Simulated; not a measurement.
# TaGeMo3: a trial structure relaxed, part 2 of 3

Where does this trial cell of TaGeMo3 go when cell and atoms are let free?

DFT PBE, scalar-relativistic, plane waves, PAW. The steps go on from the part before.

### 3 Coarse relaxation

Contents of input.yaml:

```yaml
crystal:
  lattice:
    - [4.20710673, 0.0, 0.0]
    - [0.0, 4.20710673, 0.0]
    - [0.0, 0.0, 4.20710673]
  atoms:
    - { symbol: Ta, position: [0.0, 0.0, 0.0] }
    - { symbol: Ge, position: [0.5, 0.5, 0.5] }
    - { symbol: Mo, position: [0.5, 0.5, 0.0] }
    - { symbol: Mo, position: [0.0, 0.5, 0.5] }
    - { symbol: Mo, position: [0.5, 0.0, 0.5] }
basis:
  ecutwfc: 420
kpoints:
  mp_grid: { grid: [4, 4, 4] }
hamiltonian:
  xc: pbe
scf:
  occupations: { method: gaussian, width: 0.1 }
  lower_state_search: "off"
output:
  forces: true
  stress: true
  eigenvalues: true
relax:
  adjacent_minimum: "off"
  f_tol: 0.04
  max_steps: 70
  cell: { stress_tol: 0.4 }
```

Run with:

```bash
$ dft run input.yaml --threads 1 --pin off --max-ram 2560MiB --backend cpu --events-out ev --progress --plain --runs-dir out
```

Output:

```text
Warning: RAYON_NUM_THREADS=1 ignored (pool sized by the plan → 1); use --threads N
Engine: dft, x86_64-unknown-linux-gnu
Pseudopotentials: kind: paw
Pseudopotential: Ta, paw, valence charge 13, recommended cutoff 420 eV (normal), Ta.paw
Pseudopotential: Ge, paw, valence charge 14, recommended cutoff 420 eV (normal), Ge.paw
Pseudopotential: Mo, paw, valence charge 14, recommended cutoff 420 eV (normal), Mo.paw
Functional definition: PBE
  parameter kappa = 0.804
  parameter beta = 0.06672455060314922
  exchange = pbe_x(kappa = kappa, mu = beta*pi^2/3)
  correlation = pbe_c(beta = beta)
Crystal: 5 atoms, lattice volume = 74.465 Å³
Basis set: ecut = 420 eV, 1419 PW (Γ), exchange–correlation on 60×60×60 points (8 copies of the dense FFT grid, shifted against one another)
Bands: 42, of which v1, the nominal top of the filled ones, is band 35 counted from 1 (34 counted from 0)
Symmetry: 48 space group operations
Space group: Pm-3m (ITA 221), of the structure as read, at distance tolerance 4.2e-5 Å
k-points: 10 of 64
Non-local potential: Ta, projectors of the file, l = 0: 3, l = 1: 2, l = 2: 2, l = 3: 1
Non-local potential: Ge, projectors of the file, l = 0: 2, l = 1: 2, l = 2: 3, l = 3: 1
Non-local potential: Mo, projectors of the file, l = 0: 3, l = 1: 2, l = 2: 2, l = 3: 1
PAW form: soft (Blöchl's): semilocal exchange-correlation on the pseudo side does not see the compensation charge
PAW one-centre angular grid: Ta, 590 points (default); XC on 64 Gauss nodes
PAW one-centre angular grid: Ge, 590 points (default); XC on 64 Gauss nodes
PAW one-centre angular grid: Mo, 590 points (default); XC on 64 Gauss nodes
Initial density: superposition of atomic densities (neutral atoms: chi_scale 0, normalization atom), corrected by the library's trained network
Initial wavefunctions: pseudopotential atomic-orbital guess
Functional: x = pbe(κ = 0.804, μ = 0.2195149727645171), c = pbe(β = 0.06672455060314922)
SCF iter   1: F=—  HF=-29085.559813 eV  |F-HF|=—  |Δ(HF+E_count)|=         —  Δρ=1.57e-2  dr2=2.17e-1  ethr=1.77e-3  ⟨swp⟩=5.1  Hψ=1646  notcnv=0
preconditioner: auto → Kerker (q_TF=auto, 2.694 Å⁻¹)  [metal: Δε(μ)=0.034 eV  Ē_g=11.173 eV  σ=0.100 eV  W_gap=0.19  n_scr=26 (ndim 8)  ℏωp=26.2 eV  f_vac=0.000  D(μ)=7.83/eV (n_scr^D=92)]
SCF iter   2: F=—  HF=-29085.536333 eV  |F-HF|=—  |Δ(HF+E_count)|=   2.35e-2  Δρ=8.64e-3  dr2=6.40e-2  ethr=3.15e-4  ⟨swp⟩=1.0  Hψ=500  notcnv=0
SCF iter   3: F=—  HF=-29085.527511 eV  |F-HF|=—  |Δ(HF+E_count)|=   8.82e-3  Δρ=1.29e-3  dr2=1.14e-3  ethr=9.28e-5  ⟨swp⟩=2.0  Hψ=484  notcnv=0
SCF iter   4: F=—  HF=-29085.527018 eV  |F-HF|=—  |Δ(HF+E_count)|=   4.93e-4  Δρ=5.38e-4  dr2=2.19e-4  ethr=1.65e-6  ⟨swp⟩=2.0  Hψ=585  notcnv=0
SCF iter   5: F=—  HF=-29085.527003 eV  |F-HF|=—  |Δ(HF+E_count)|=   1.55e-5  Δρ=1.32e-4  dr2=5.16e-6  ethr=3.18e-7  ⟨swp⟩=2.0  Hψ=581  notcnv=0
SCF iter   6: F=—  HF=-29085.527069 eV  |F-HF|=—  |Δ(HF+E_count)|=   6.60e-5  Δρ=2.71e-5  dr2=4.30e-7  ethr=7.48e-9  ⟨swp⟩=2.0  Hψ=527  notcnv=0  defer=2
SCF iter   7: F=-29085.527069 eV  HF=-29085.527069 eV  |F-HF|=2.68e-9  |Δ(HF+E_count)|=   3.58e-8  Δρ=4.24e-6  dr2=1.14e-8  ethr=1.45e-10  ⟨swp⟩=8.4  Hψ=1554  notcnv=0
SCF 1 converged in 7 iterations: F = -29085.527069 eV  dr2 = 1.14e-8
relax step   1: F+E_penalty+E_count = -29085.52706877 eV  Δ(F+E_penalty+E_count) = +0.000e0 eV  max|allowed force component| = 3.550e-29 eV/Å  Δτ_max = 0.0000 Å  P = +70.207 GPa  Ω = 74.465 Å³  (7 SCF iters, dr2 threshold 1.00e-7 eV, accepted)
Crystal: 5 atoms, lattice volume = 85.895 Å³
Basis set: ecut = 420 eV, 1743 PW (Γ), exchange–correlation on 60×60×60 points (8 copies of the dense FFT grid, shifted against one another)
Initial density: handed on by an earlier stage of this run
Initial wavefunctions: those handed on with the density
iter 1 solved again at ethr=1.85e-4 eV; its pass at ethr=3.10e-3 eV (dr2=1.28e-1 eV) is discarded
SCF iter   1: F=—  HF=-29088.612976 eV  |F-HF|=—  |Δ(HF+E_count)|=         —  Δρ=1.08e-2  dr2=1.26e-1  ethr=1.85e-4  ⟨swp⟩=1.0  Hψ=2200  notcnv=0
preconditioner: auto → Kerker (q_TF=auto, 2.631 Å⁻¹)  [metal: Δε(μ)=0.047 eV  Ē_g=10.305 eV  σ=0.100 eV  W_gap=0.26  n_scr=26 (ndim 8)  ℏωp=24.4 eV  f_vac=0.000  D(μ)=7.71/eV (n_scr^D=92)]
SCF iter   2: F=—  HF=-29088.598037 eV  |F-HF|=—  |Δ(HF+E_count)|=   1.49e-2  Δρ=6.25e-3  dr2=3.74e-2  ethr=1.83e-4  ⟨swp⟩=2.1  Hψ=512  notcnv=0
SCF iter   3: F=—  HF=-29088.593710 eV  |F-HF|=—  |Δ(HF+E_count)|=   4.33e-3  Δρ=1.70e-3  dr2=2.55e-3  ethr=5.42e-5  ⟨swp⟩=2.0  Hψ=601  notcnv=0
SCF iter   4: F=—  HF=-29088.592150 eV  |F-HF|=—  |Δ(HF+E_count)|=   1.56e-3  Δρ=6.05e-4  dr2=3.27e-4  ethr=3.69e-6  ⟨swp⟩=2.0  Hψ=595  notcnv=0
SCF iter   5: F=—  HF=-29088.592263 eV  |F-HF|=—  |Δ(HF+E_count)|=   1.13e-4  Δρ=9.48e-5  dr2=9.80e-6  ethr=4.73e-7  ⟨swp⟩=2.0  Hψ=541  notcnv=0
SCF iter   6: F=—  HF=-29088.592263 eV  |F-HF|=—  |Δ(HF+E_count)|=   5.54e-7  Δρ=3.02e-5  dr2=8.49e-7  ethr=1.42e-8  ⟨swp⟩=2.4  Hψ=659  notcnv=0
SCF iter   7: F=-29088.592263 eV  HF=-29088.592263 eV  |F-HF|=4.44e-9  |Δ(HF+E_count)|=   1.50e-7  Δρ=6.62e-6  dr2=3.60e-8  ethr=7.25e-10  ⟨swp⟩=5.3  Hψ=1485  notcnv=0
SCF 2 converged in 7 iterations: F = -29088.592263 eV  dr2 = 3.60e-8
relax step   2: F+E_penalty+E_count = -29088.59226273 eV  Δ(F+E_penalty+E_count) = -3.065e0 eV  max|allowed force component| = 8.046e-30 eV/Å  Δτ_max = 0.0000 Å  P = +21.136 GPa  Ω = 85.895 Å³  energy of the carried Pulay correction = -4.858e-3 eV  (7 SCF iters, dr2 threshold 5.00e-7 eV, accepted)
Crystal: 5 atoms, lattice volume = 91.962 Å³
Basis set: ecut = 420 eV, 1791 PW (Γ), exchange–correlation on 60×60×60 points (8 copies of the dense FFT grid, shifted against one another)
iter 1 solved again at ethr=7.16e-5 eV; its pass at ethr=3.10e-3 eV (dr2=4.94e-2 eV) is discarded
SCF iter   1: F=—  HF=-29089.086802 eV  |F-HF|=—  |Δ(HF+E_count)|=         —  Δρ=5.88e-3  dr2=4.92e-2  ethr=7.16e-5  ⟨swp⟩=1.0  Hψ=2205  notcnv=0
preconditioner: auto → Kerker (q_TF=auto, 2.601 Å⁻¹)  [metal: Δε(μ)=0.033 eV  Ē_g=4.278 eV  σ=0.100 eV  W_gap=0.19  n_scr=26 (ndim 8)  ℏωp=20.1 eV  f_vac=0.000  D(μ)=8.18/eV (n_scr^D=92)]
SCF iter   2: F=—  HF=-29089.080292 eV  |F-HF|=—  |Δ(HF+E_count)|=   6.51e-3  Δρ=3.18e-3  dr2=1.19e-2  ethr=7.13e-5  ⟨swp⟩=1.8  Hψ=451  notcnv=0
SCF iter   3: F=—  HF=-29089.078616 eV  |F-HF|=—  |Δ(HF+E_count)|=   1.68e-3  Δρ=9.13e-4  dr2=7.98e-4  ethr=1.73e-5  ⟨swp⟩=2.0  Hψ=601  notcnv=0
SCF iter   4: F=—  HF=-29089.078169 eV  |F-HF|=—  |Δ(HF+E_count)|=   4.47e-4  Δρ=3.41e-4  dr2=1.07e-4  ethr=1.16e-6  ⟨swp⟩=2.0  Hψ=591  notcnv=0
SCF iter   5: F=—  HF=-29089.078275 eV  |F-HF|=—  |Δ(HF+E_count)|=   1.06e-4  Δρ=6.00e-5  dr2=4.11e-6  ethr=1.55e-7  ⟨swp⟩=2.0  Hψ=538  notcnv=0
SCF iter   6: F=-29089.078275 eV  HF=-29089.078275 eV  |F-HF|=1.32e-7  |Δ(HF+E_count)|=   5.15e-7  Δρ=1.59e-5  dr2=2.52e-7  ethr=7.25e-10  ⟨swp⟩=5.4  Hψ=1677  notcnv=0
SCF 3 converged in 6 iterations: F = -29089.078275 eV  dr2 = 2.52e-7
relax step   3: F+E_penalty+E_count = -29089.07827462 eV  Δ(F+E_penalty+E_count) = -4.860e-1 eV  max|allowed force component| = 8.835e-30 eV/Å  Δτ_max = 0.0000 Å  P = +5.540 GPa  Ω = 91.962 Å³  energy of the carried Pulay correction = -7.167e-3 eV  (6 SCF iters, dr2 threshold 5.00e-7 eV, accepted)
Crystal: 5 atoms, lattice volume = 94.328 Å³
Basis set: ecut = 420 eV, 1839 PW (Γ), exchange–correlation on 60×60×60 points (8 copies of the dense FFT grid, shifted against one another)
iter 1 solved again at ethr=1.11e-5 eV; its pass at ethr=3.10e-3 eV (dr2=7.68e-3 eV) is discarded
SCF iter   1: F=—  HF=-29089.124416 eV  |F-HF|=—  |Δ(HF+E_count)|=         —  Δρ=2.28e-3  dr2=8.07e-3  ethr=1.11e-5  ⟨swp⟩=1.1  Hψ=1813  notcnv=0
preconditioner: auto → Kerker (q_TF=auto, 2.590 Å⁻¹)  [metal: Δε(μ)=0.025 eV  Ē_g=4.179 eV  σ=0.100 eV  W_gap=0.14  n_scr=26 (ndim 8)  ℏωp=19.9 eV  f_vac=0.000  D(μ)=8.41/eV (n_scr^D=92)]
SCF iter   2: F=—  HF=-29089.123325 eV  |F-HF|=—  |Δ(HF+E_count)|=   1.09e-3  Δρ=1.21e-3  dr2=1.88e-3  ethr=1.11e-5  ⟨swp⟩=2.2  Hψ=539  notcnv=0
SCF iter   3: F=—  HF=-29089.123058 eV  |F-HF|=—  |Δ(HF+E_count)|=   2.67e-4  Δρ=3.20e-4  dr2=9.63e-5  ethr=2.73e-6  ⟨swp⟩=2.0  Hψ=601  notcnv=0
SCF iter   4: F=—  HF=-29089.123097 eV  |F-HF|=—  |Δ(HF+E_count)|=   3.96e-5  Δρ=1.28e-4  dr2=1.44e-5  ethr=1.40e-7  ⟨swp⟩=2.0  Hψ=581  notcnv=0
SCF iter   5: F=—  HF=-29089.123096 eV  |F-HF|=—  |Δ(HF+E_count)|=   1.06e-6  Δρ=2.22e-5  dr2=5.12e-7  ethr=2.09e-8  ⟨swp⟩=2.1  Hψ=557  notcnv=0
SCF iter   6: F=-29089.123096 eV  HF=-29089.123096 eV  |F-HF|=1.21e-8  |Δ(HF+E_count)|=   3.99e-8  Δρ=5.22e-6  dr2=3.26e-8  ethr=7.25e-10  ⟨swp⟩=4.8  Hψ=1484  notcnv=0
SCF 4 converged in 6 iterations: F = -29089.123096 eV  dr2 = 3.26e-8
relax step   4: F+E_penalty+E_count = -29089.12309612 eV  Δ(F+E_penalty+E_count) = -4.482e-2 eV  max|allowed force component| = 8.467e-30 eV/Å  Δτ_max = 0.0000 Å  P = +0.751 GPa  Ω = 94.328 Å³  energy of the carried Pulay correction = -8.023e-3 eV  (6 SCF iters, dr2 threshold 5.00e-7 eV, accepted)
Crystal: 5 atoms, lattice volume = 94.710 Å³
Basis set: ecut = 420 eV, 1863 PW (Γ), exchange–correlation on 60×60×60 points (8 copies of the dense FFT grid, shifted against one another)
iter 1 solved again at ethr=3.09e-7 eV; its pass at ethr=3.10e-3 eV (dr2=2.14e-4 eV) is discarded
SCF iter   1: F=—  HF=-29089.123859 eV  |F-HF|=—  |Δ(HF+E_count)|=         —  Δρ=3.65e-4  dr2=2.10e-4  ethr=3.09e-7  ⟨swp⟩=2.0  Hψ=1738  notcnv=0
preconditioner: auto → Kerker (q_TF=auto, 2.588 Å⁻¹)  [metal: Δε(μ)=0.044 eV  Ē_g=4.171 eV  σ=0.100 eV  W_gap=0.23  n_scr=26 (ndim 8)  ℏωp=19.8 eV  f_vac=0.000  D(μ)=8.47/eV (n_scr^D=92)]
SCF iter   2: F=—  HF=-29089.123902 eV  |F-HF|=—  |Δ(HF+E_count)|=   4.21e-5  Δρ=1.91e-4  dr2=4.66e-5  ethr=3.05e-7  ⟨swp⟩=1.9  Hψ=473  notcnv=0
SCF iter   3: F=—  HF=-29089.123895 eV  |F-HF|=—  |Δ(HF+E_count)|=   6.84e-6  Δρ=5.54e-5  dr2=3.05e-6  ethr=6.75e-8  ⟨swp⟩=2.0  Hψ=593  notcnv=0
iter 4 did not close the SCF: its close was put off for the readings that it lacked (scf_convergence_deferred on its scf_iter line)
SCF iter   4: F=-29089.123893 eV  HF=-29089.123893 eV  |F-HF|=1.63e-7  |Δ(HF+E_count)|=   1.61e-6  Δρ=2.15e-5  dr2=4.29e-7  ethr=4.42e-9  ⟨swp⟩=2.0  Hψ=585  notcnv=0
iter 5 did not close the SCF: its close was put off for the readings that it lacked (scf_convergence_deferred on its scf_iter line)
SCF iter   5: F=-29089.123893 eV  HF=-29089.123893 eV  |F-HF|=1.43e-8  |Δ(HF+E_count)|=   2.78e-8  Δρ=3.98e-6  dr2=1.84e-8  ethr=6.21e-10  ⟨swp⟩=2.0  Hψ=538  notcnv=0
SCF iter   6: F=-29089.123893 eV  HF=-29089.123893 eV  |F-HF|=1.03e-9  |Δ(HF+E_count)|=   2.82e-9  Δρ=1.08e-6  dr2=1.11e-9  ethr=2.66e-11  ⟨swp⟩=2.0  Hψ=1232  notcnv=0
SCF 5 converged in 6 iterations: F = -29089.123893 eV  dr2 = 1.11e-9
relax step   5: F+E_penalty+E_count = -29089.12389313 eV  Δ(F+E_penalty+E_count) = -7.970e-4 eV  max|allowed force component| = 8.467e-30 eV/Å  Δτ_max = 0.0000 Å  P = +0.034 GPa  Ω = 94.710 Å³  energy of the carried Pulay correction = -8.159e-3 eV  (6 SCF iters, dr2 threshold 5.00e-7 eV, accepted)
Basis set: ecut = 420 eV, 1863 PW (Γ), exchange–correlation on 64×64×64 points (8 copies of the dense FFT grid, shifted against one another)
Initial wavefunctions: pseudopotential atomic-orbital guess (no wavefunctions were taken with the density)
iter 1 solved again at ethr=2.43e-7 eV; its pass at ethr=3.10e-3 eV (dr2=1.67e-4 eV) is discarded
SCF iter   1: F=—  HF=-29089.128622 eV  |F-HF|=—  |Δ(HF+E_count)|=         —  Δρ=2.59e-3  dr2=1.66e-4  ethr=2.43e-7  ⟨swp⟩=2.8  Hψ=2493  notcnv=0
preconditioner: auto → Kerker (q_TF=auto, 2.588 Å⁻¹)  [metal: Δε(μ)=0.045 eV  Ē_g=4.172 eV  σ=0.100 eV  W_gap=0.24  n_scr=26 (ndim 8)  ℏωp=19.8 eV  f_vac=0.000  D(μ)=8.47/eV (n_scr^D=92)]
SCF iter   2: F=—  HF=-29089.136957 eV  |F-HF|=—  |Δ(HF+E_count)|=   8.34e-3  Δρ=1.32e-3  dr2=4.49e-5  ethr=2.40e-7  ⟨swp⟩=2.0  Hψ=472  notcnv=0
SCF iter   3: F=—  HF=-29089.139811 eV  |F-HF|=—  |Δ(HF+E_count)|=   2.85e-3  Δρ=2.77e-4  dr2=2.18e-6  ethr=6.50e-8  ⟨swp⟩=2.0  Hψ=472  notcnv=0
SCF iter   4: F=—  HF=-29089.139937 eV  |F-HF|=—  |Δ(HF+E_count)|=   1.26e-4  Δρ=1.21e-5  dr2=7.30e-8  ethr=3.16e-9  ⟨swp⟩=2.0  Hψ=532  notcnv=0
SCF iter   5: F=—  HF=-29089.139937 eV  |F-HF|=—  |Δ(HF+E_count)|=   1.93e-8  Δρ=4.08e-6  dr2=9.77e-9  ethr=1.06e-10  ⟨swp⟩=2.0  Hψ=575  notcnv=0
SCF iter   6: F=-29089.139937 eV  HF=-29089.139937 eV  |F-HF|=6.18e-11  |Δ(HF+E_count)|=   5.65e-9  Δρ=5.55e-7  dr2=1.89e-10  ethr=4.64e-12  ⟨swp⟩=4.0  Hψ=1337  notcnv=0
SCF 6 converged in 6 iterations: F = -29089.139937 eV  dr2 = 1.89e-10
relax step   6: F+E_penalty+E_count = -29089.13993723 eV  Δ(F+E_penalty+E_count) = -1.604e-2 eV  max|allowed force component| = 5.101e-30 eV/Å  Δτ_max = 0.0000 Å  P = +0.278 GPa  Ω = 94.710 Å³  stress off target by 2.78e-1 GPa  SCF on the basis re-selected at this cell (its energy is not comparable with the rows above)  (6 SCF iters)
basis re-selected at this cell: Δ(F+E_penalty+E_count) = -1.604e-2 eV, ΔP = +0.245 GPa vs the last step (what re-selecting the basis moved, of the pressure what is left beyond the Pulay correction that the steps carried, after the strain that the cell walked since its last selection, with what the two solves' SCF thresholds leave and, on support functions, any second-order correction that the steps lacked; it is no measure of the basis error at this ecutwfc). The dense FFT grid was sized anew with the basis: this SCF ran on 32×32×32 points, the steps before it on 30×30×30, so part of this shift can come from that change (see relax.cell in the input reference). This SCF's stress stands 2.78e-1 GPa from its target on what of the cell is left free (relax.cell.stress_tol is 4.00e-1 GPa) and its largest allowed force component is 5.10e-30 eV/Å (relax.f_tol is 4.00e-2 eV/Å): within both
SCF converged after 6 iterations
Free energy (F): -29089.139937 eV
Harris-Foulkes:  -29089.139937 eV  (|F-HF|=6.18e-11)
Internal energy: -29089.097582 eV  (E = F + TS)
E sigma→0 (E₀):  -29089.118760 eV
Entropy (-TS):   -0.042355 eV (-8.471 meV/atom)
Fermi energy:    15.485019 eV
--- Per-component energies (eV) ---
  E_band       = -586.877705
  E_kinetic    = 1792.349926
  E_local      = -6340.467824  (includes V_loc(G=0)·N_el)
  E_nonlocal   = 864.120132
  E_hartree    = 2451.026762
  E_xc         = -840.434137
  E_vxc        = -950.104383  (∫ρ·V_xc dr)
  E_paw        = -20018.726502  (= ΣΔE_a)
  E_vpaw       = -854.830275  (= ΣTr[D̂ρ^β])
  E_aug_tail   = 0.000617  (compensation charges beyond the density's cutoff)
  E_ewald      = -6996.966555
  E_smearing   = -0.042355  (= −TS)
  E_closure    = 0.000000  (closes the sum)
  Σ components = -29089.139937   (vs F -29089.139937, Δ=0.00e0)
--- Forces (eV/Å), atoms counted from 1 ---
  atom   1  Ta     0.00000000     0.00000000     0.00000000
  atom   2  Ge     0.00000000     0.00000000     0.00000000
  atom   3  Mo     0.00000000     0.00000000    -0.00000000
  atom   4  Mo    -0.00000000    -0.00000000    -0.00000000
  atom   5  Mo     0.00000000     0.00000000     0.00000000
  max |Σ_I F_I| component: 1.50e-29 eV/Å
--- Stress (GPa, compression-positive) ---
        0.278467      -0.000000       0.000000
        0.000000       0.278467       0.000000
        0.000000       0.000000       0.278467
  P = ⅓ Tr σ = 0.2785 GPa (2.785 kbar)
--- Band table (eV; the first three rows and the last of 10) ---
  k-point 0: bands = ["-53.1825", "-45.3215", "-45.2741", "-45.2741", "-19.6913", "-19.6913", "-19.6913", "-19.5317", "-19.5317", "-19.5317", "-19.2843", "-19.2843", "-19.2843", "-19.2231", "-19.2231", "-19.2231", "-8.7373", "-8.7373", "-8.6029", "-8.6029", "-8.6029", "4.3099", "10.1815", "12.4008", "12.4008", "12.4008", "12.4077", "12.4077", "14.7541", "14.7541", "14.7541", "14.9284", "14.9284", "14.9284", "15.9024", "15.9024", "17.7782", "17.7866", "17.7866", "17.7866", "18.1296", "18.1296"]
  k-point 1: bands = ["-53.1825", "-45.3153", "-45.2796", "-45.2740", "-19.6737", "-19.6664", "-19.6664", "-19.5380", "-19.5380", "-19.5346", "-19.2880", "-19.2880", "-19.2859", "-19.2710", "-19.2403", "-19.2403", "-8.7373", "-8.6824", "-8.6028", "-8.5966", "-8.5966", "4.7414", "10.5574", "12.3271", "12.5118", "12.5118", "12.6430", "12.8295", "13.0197", "14.1823", "14.1823", "14.5095", "15.2891", "15.2891", "15.8828", "15.9650", "17.1855", "17.4437", "17.5575", "17.5575", "17.7880", "17.9525"]
  k-point 2: bands = ["-53.1824", "-45.3057", "-45.2884", "-45.2740", "-19.6606", "-19.6311", "-19.6311", "-19.5557", "-19.5557", "-19.5217", "-19.3300", "-19.2875", "-19.2759", "-19.2759", "-19.2726", "-19.2726", "-8.7372", "-8.6280", "-8.6028", "-8.5904", "-8.5904", "5.3090", "10.3974", "12.2179", "12.5720", "12.6703", "12.6703", "13.0537", "13.4340", "13.7389", "13.7389", "13.9336", "15.3119", "15.9313", "15.9484", "15.9484", "16.3821", "16.3821", "16.4468", "16.5067", "17.7894", "17.8019"]
  k-point 9: bands = ["-53.1824", "-45.2883", "-45.2883", "-45.2883", "-19.9100", "-19.6372", "-19.6372", "-19.6372", "-19.5271", "-19.5271", "-19.3039", "-19.3039", "-19.3039", "-19.1991", "-19.1991", "-19.1991", "-8.5784", "-8.5784", "-8.5784", "-8.5657", "-8.5657", "7.8510", "9.7744", "9.7744", "9.7744", "11.7100", "13.6278", "13.6278", "13.6278", "14.6974", "14.6974", "14.6974", "15.3044", "15.3044", "15.7440", "15.7440", "15.7440", "17.5700", "17.5700", "17.5700", "17.7540", "17.7540"]
--- Relaxed structure (5 steps of the walk, 5 accepted, 1 SCFs on fresh bases) ---
  F+E_penalty+E_count = -29089.13993723 eV   max|allowed force component| = 5.101e-30 eV/Å   (the final SCF, on the basis selected at the relaxed cell)
  cell:  # Å, volume = 94.7099 Å³
    - [4.558253967042928, -1.2929810928724725e-33, 1.6691392851356046e-33]
    - [-1.2929810928724725e-33, 4.558253967042927, 0.0]
    - [2.6963019221421302e-33, 0.0, 4.558253967042927]
  atoms:
    - { symbol: Ta, position: [1.3328078287234648e-35, 8.106523466692759e-37, 9.537086431057832e-37] }
    - { symbol: Ge, position: [0.5, 0.5, 0.5] }
    - { symbol: Mo, position: [0.5, 0.5, -3.576407411814359e-37] }
    - { symbol: Mo, position: [-6.342162476556029e-36, 0.5, 0.5] }
    - { symbol: Mo, position: [0.5, -8.344950631798288e-38, 0.5] }
```

Run time: 11 s. Hardware: 1 thread of AMD EPYC 7R32 (Zen 2), shared host; peak memory 0.42 GiB.

Step by step:

| step | E - E(step 1) (eV/cell) | largest force component (eV/Å) | pressure (GPa) | volume (Å³) |
| --- | --- | --- | --- | --- |
| 1 | 0.0000 | 0.0000 | 70.21 | 74.46 |
| 2 | -3.0652 | 0.0000 | 21.14 | 85.89 |
| 3 | -3.5512 | 0.0000 | 5.54 | 91.96 |
| 4 | -3.5960 | 0.0000 | 0.75 | 94.33 |
| 5 | -3.5968 | 0.0000 | 0.03 | 94.71 |
| 6 | -3.6129 | 0.0000 | 0.28 | 94.71 |

Step 1 is the start. Step 6 repeats the geometry before it on a plane-wave basis chosen anew for that cell, so its energy need not be comparable with the rows above.

|  | before | after | change |
| --- | --- | --- | --- |
| a (Å) | 4.207 | 4.558 | +8.3 % |
| b (Å) | 4.207 | 4.558 | +8.3 % |
| c (Å) | 4.207 | 4.558 | +8.3 % |
| volume (Å³/atom) | 14.89 | 18.94 | +27.2 % |
| shortest distance (Å) | 2.104 | 2.279 | +8.3 % |
| space group (0.01 Å) | Pm-3m | Pm-3m | same |

Forces and stress were held to the start's 48 operations: a distortion of lower symmetry was not tested.

### 4 Spin check on a coarse mesh

Contents of input.yaml:

```yaml
crystal:
  lattice:
    - [4.558253967, 0.0, 0.0]
    - [0.0, 4.558253967, 0.0]
    - [0.0, 0.0, 4.558253967]
  atoms:
    - { symbol: Ta, position: [0.0, 0.0, 0.0] }
    - { symbol: Ge, position: [0.5, 0.5, 0.5] }
    - { symbol: Mo, position: [0.5, 0.5, 0.0], spin: 1.0 }
    - { symbol: Mo, position: [0.0, 0.5, 0.5], spin: 1.0 }
    - { symbol: Mo, position: [0.5, 0.0, 0.5], spin: 1.0 }
basis:
  ecutwfc: 420
kpoints:
  mp_grid: { grid: [4, 4, 4] }
hamiltonian:
  xc: pbe
scf:
  occupations: { method: gaussian, width: 0.1 }
  lower_state_search: "off"
output:
  forces: true
  stress: true
  eigenvalues: true
  populations: true
magnetization:
  spin_polarized: true
```

Run with:

```bash
$ dft run input.yaml --threads 1 --pin off --max-ram 2560MiB --backend cpu --events-out ev --progress --plain --runs-dir out
```

Output, cut to the lines that bear on the results:

```text
[...]
SCF converged after 18 iterations
Magnetization: -0.0000 μB (34.5000 up, 34.5000 down)
Absolute magnetization: 0.0000 μB (∫|ρ↑−ρ↓|, with the PAW one-centre terms)
Spin contamination: 0.0000 ħ² per cell (⟨S²⟩ above its minimum at these occupations)
[...]
        0.000000       0.278442       0.000000
        0.000000       0.000000       0.278442
  P = ⅓ Tr σ = 0.2784 GPa (2.784 kbar)
--- Band table (eV; the first three rows and the last of 20) ---
[...]
--- Löwdin populations: 5 sites ---
  site symbol       q [e]    m [muB]
     0     Ta     12.4709    -0.0000
     1     Ge     14.0952     0.0000
     2     Mo     13.9973    -0.0000
     3     Mo     13.9973    -0.0000
     4     Mo     13.9973    -0.0000
  spilling = 0.006404 (of n_electrons = 69.000000)
```

Run time: 8 s. Hardware: 1 thread of AMD EPYC 7R32 (Zen 2), shared host; peak memory 0.44 GiB.

By site:

```tsv
atom	Löwdin electrons
Ta1	12.47
Ge2	14.09
Mo3	14.00
Mo4	14.00
Mo5	14.00
```

The Löwdin counts miss 0.44 of the 69 electrons, which the atomic orbitals do not span, so they are no charges.

The same cell is solved with trial moments on Mo. The largest site moment that stays is 0.00 μB and the cell's total 0.00 μB. The workflow keeps spin only above 0.25 μB on a site, so the next run goes without spin.

(Continued in part 3 of 3.)
